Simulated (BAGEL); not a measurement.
**HF/3-21G (density fitting with qzvpp-jkfit) run of C2H4SSi (SMILES SC1=C[SiH2]1)**

Aim: the vertical singlet–triplet gap of C2H4SSi at HF/3-21G (density fitting with qzvpp-jkfit), from 2 runs. 

The calculation is run with BAGEL 1.2.2.

### Step 1. The system as given

C2H4SSi: 8 atoms, total charge 0, spin state singlet. As SMILES, `SC1=C[SiH2]1`. The coordinates come from a PBE0-D4/def2-TZVP relaxation. This is one conformer, not always the lowest.

Bond lengths: S1–C2 1.718 Å, C2–C3 1.338 Å, C2–Si4 1.814 Å, C3–Si4 1.798 Å, S1–H5 1.342 Å, C3–H6 1.081 Å, Si4–H7 1.483 Å, Si4–H8 1.483 Å. Some angles: S1–C2–C3 135.6°, S1–C2–Si4 156.7°, C3–C2–Si4 67.6°, C2–C3–Si4 68.9°, C2–Si4–C3 43.5°, C2–S1–H5 97.3°, C2–C3–H6 136.2°, Si4–C3–H6 154.9°, C2–Si4–H7 120.9°, C2–Si4–H8 120.9°.

### Step 2. A single-point energy at HF/3-21G (density fitting with qzvpp-jkfit)

Input file hf.json:

```json
{ "bagel" : [

{
  "title" : "molecule",
  "basis" : "3-21g",
  "df_basis" : "qzvpp-jkfit",
  "angstrom" : true,
  "geometry" : [
    { "atom" : "S", "xyz" : [      -0.593900,       2.188800,       0.194600 ] },
    { "atom" : "C", "xyz" : [      -0.070400,       0.552600,       0.194400 ] },
    { "atom" : "C", "xyz" : [       0.593100,      -0.239600,       1.044100 ] },
    { "atom" : "Si", "xyz" : [       0.152600,      -1.126000,      -0.456500 ] },
    { "atom" : "H", "xyz" : [      -1.174900,       2.181300,      -1.014900 ] },
    { "atom" : "H", "xyz" : [       1.033500,      -0.135100,       2.026300 ] },
    { "atom" : "H", "xyz" : [       1.135300,      -1.400600,      -1.532900 ] },
    { "atom" : "H", "xyz" : [      -0.983100,      -2.078400,      -0.510800 ] }
  ]
},

{
  "title" : "hf",
  "charge" : 0
},

{
  "title" : "print",
  "file" : "orbitals.molden",
  "orbitals" : true
}

]}
```

Command:

```sh
$ BAGEL_NUM_THREADS=1 BAGEL hf.json > hf.out
```

The log of the run:

```text
* using 1 threads per process

  ===============================================================
  ===============================================================

  *** Geometry ***

  { "atom" : "S", "xyz" : [     -1.122308,      4.136233,      0.367741 ] },
  { "atom" : "C", "xyz" : [     -0.133037,      1.044263,      0.367363 ] },
  { "atom" : "C", "xyz" : [      1.120797,     -0.452778,      1.973063 ] },
  { "atom" : "Si", "xyz" : [      0.288372,     -2.127832,     -0.862660 ] },
  { "atom" : "H", "xyz" : [     -2.220239,      4.122060,     -1.917883 ] },
  { "atom" : "H", "xyz" : [      1.953032,     -0.255302,      3.829152 ] },
  { "atom" : "H", "xyz" : [      2.145406,     -2.646750,     -2.896761 ] },
  { "atom" : "H", "xyz" : [     -1.857790,     -3.927607,     -0.965272 ] },

  Number of auxiliary basis functions:      478

  Since a DF basis is specified, we compute 2- and 3-index integrals:
    o Being stored without compression. Storage requirement is 0.010 GB

  Number of basis functions:       52
  Number of electrons      :       46

    * METHOD: MOLECULE                             0.15

  *** RHF ***

  === Nuclear Repulsion ===
   184.5020041875

      * DIIS with orbital gradients will be used.

  === RHF iteration (3-21g) ===
      0       -760.41424532          0.01389599           0.03
      1       -760.47215836          0.00588309           0.03
      2       -760.48179318          0.00179652           0.03
      3       -760.48305084          0.00043969           0.03
      4       -760.48312821          0.00013790           0.03
      5       -760.48314384          0.00004819           0.03
      6       -760.48314589          0.00001954           0.03
      7       -760.48314621          0.00000767           0.03
      8       -760.48314626          0.00000216           0.03
      9       -760.48314627          0.00000078           0.03
     10       -760.48314627          0.00000025           0.03
     11       -760.48314627          0.00000007           0.03
     12       -760.48314627          0.00000002           0.03
     13       -760.48314627          0.00000001           0.03
     14       -760.48314627          0.00000000           0.03
    * SCF iteration converged.

    * Permanent dipole moment:
           (    0.051001,     0.437785,     0.395964) a.u.

    * METHOD: HF                                   0.55

    * METHOD: PRINT                                0.01

  ===============================================================
```

Wall time 0.85 s (1 thread of Arm Neoverse V2, shared host).

### Step 3. The triplet at the same level

Input file input.json:

```json
{ "bagel": [

{
  "title": "molecule",
  "basis": "3-21g",
  "df_basis": "qzvpp-jkfit",
  "angstrom": true,
  "geometry": [
    { "atom": "S", "xyz": [      -0.593900,       2.188800,       0.194600 ] },
    { "atom": "C", "xyz": [      -0.070400,       0.552600,       0.194400 ] },
    { "atom": "C", "xyz": [       0.593100,      -0.239600,       1.044100 ] },
    { "atom": "Si", "xyz": [       0.152600,      -1.126000,      -0.456500 ] },
    { "atom": "H", "xyz": [      -1.174900,       2.181300,      -1.014900 ] },
    { "atom": "H", "xyz": [       1.033500,      -0.135100,       2.026300 ] },
    { "atom": "H", "xyz": [       1.135300,      -1.400600,      -1.532900 ] },
    { "atom": "H", "xyz": [      -0.983100,      -2.078400,      -0.510800 ] }
  ]
},

{
  "title": "uhf",
  "nopen": 2
},

{
  "title": "print",
  "file": "orbitals.molden",
  "orbitals": true
}

]}
```

Command:

```sh
$ BAGEL_NUM_THREADS=1 BAGEL input.json > input.out
```

The log of the run:

```text
* using 1 threads per process

  ===============================================================
  ===============================================================

  *** Geometry ***

  { "atom" : "S", "xyz" : [     -1.122308,      4.136233,      0.367741 ] },
  { "atom" : "C", "xyz" : [     -0.133037,      1.044263,      0.367363 ] },
  { "atom" : "C", "xyz" : [      1.120797,     -0.452778,      1.973063 ] },
  { "atom" : "Si", "xyz" : [      0.288372,     -2.127832,     -0.862660 ] },
  { "atom" : "H", "xyz" : [     -2.220239,      4.122060,     -1.917883 ] },
  { "atom" : "H", "xyz" : [      1.953032,     -0.255302,      3.829152 ] },
  { "atom" : "H", "xyz" : [      2.145406,     -2.646750,     -2.896761 ] },
  { "atom" : "H", "xyz" : [     -1.857790,     -3.927607,     -0.965272 ] },

  Number of auxiliary basis functions:      478

  Since a DF basis is specified, we compute 2- and 3-index integrals:
    o Being stored without compression. Storage requirement is 0.010 GB

  Number of basis functions:       52
  Number of electrons      :       46

    * METHOD: MOLECULE                             0.14

  *** Open-shell HF ***

  === Nuclear Repulsion ===
   184.5020041875

      * DIIS with orbital gradients will be used.

  === UHF iteration (3-21g) ===
      0       -760.20612096          0.03664070           0.07
      1       -760.30224552          0.01864765           0.07
      2       -760.32735927          0.01158924           0.07
      3       -760.33898521          0.00254563           0.07
      4       -760.34280046          0.00157451           0.06
      5       -760.34485817          0.00095368           0.07
      6       -760.34575246          0.00014795           0.06
      7       -760.34577731          0.00005756           0.07
      8       -760.34578738          0.00002325           0.06
      9       -760.34579047          0.00001049           0.06
     10       -760.34579222          0.00000540           0.07
     11       -760.34579318          0.00000265           0.07
     12       -760.34579344          0.00000100           0.07
     13       -760.34579346          0.00000038           0.07
     14       -760.34579347          0.00000022           0.07
     15       -760.34579347          0.00000010           0.07
     16       -760.34579347          0.00000007           0.07
     17       -760.34579347          0.00000004           0.07
     18       -760.34579347          0.00000002           0.07
     19       -760.34579347          0.00000002           0.07
     20       -760.34579347          0.00000001           0.07
    * SCF iteration converged.

    * S^2 (UHF) is 2.0551

    * Permanent dipole moment:
           (    0.065143,     0.524134,     0.482562) a.u.

    * METHOD: UHF                                  1.51

    * METHOD: PRINT                                0.01

  ===============================================================
```

It took 1.8 s on 1 thread of Arm Neoverse V2, shared host.

### Step 4. Summary of results

Level: HF/3-21G (density fitting with qzvpp-jkfit).

| quantity | value |
| --- | --- |
| singlet: total energy | -760.48315 Eh |
| singlet: dipole moment | 1.51 D |
| singlet: HOMO energy | -9.12 eV |
| singlet: LUMO energy | 3.29 eV |
| singlet: HOMO–LUMO gap | 12.41 eV |
| triplet: total energy | -760.34579 Eh |
| triplet: dipole moment | 1.82 D |
| triplet: ⟨S²⟩ | 2.055 |
| vertical energy of the triplet above the singlet | 3.738 eV |

What this shows: At this shape the triplet lies 3.74 eV (86 kcal/mol) above the singlet.
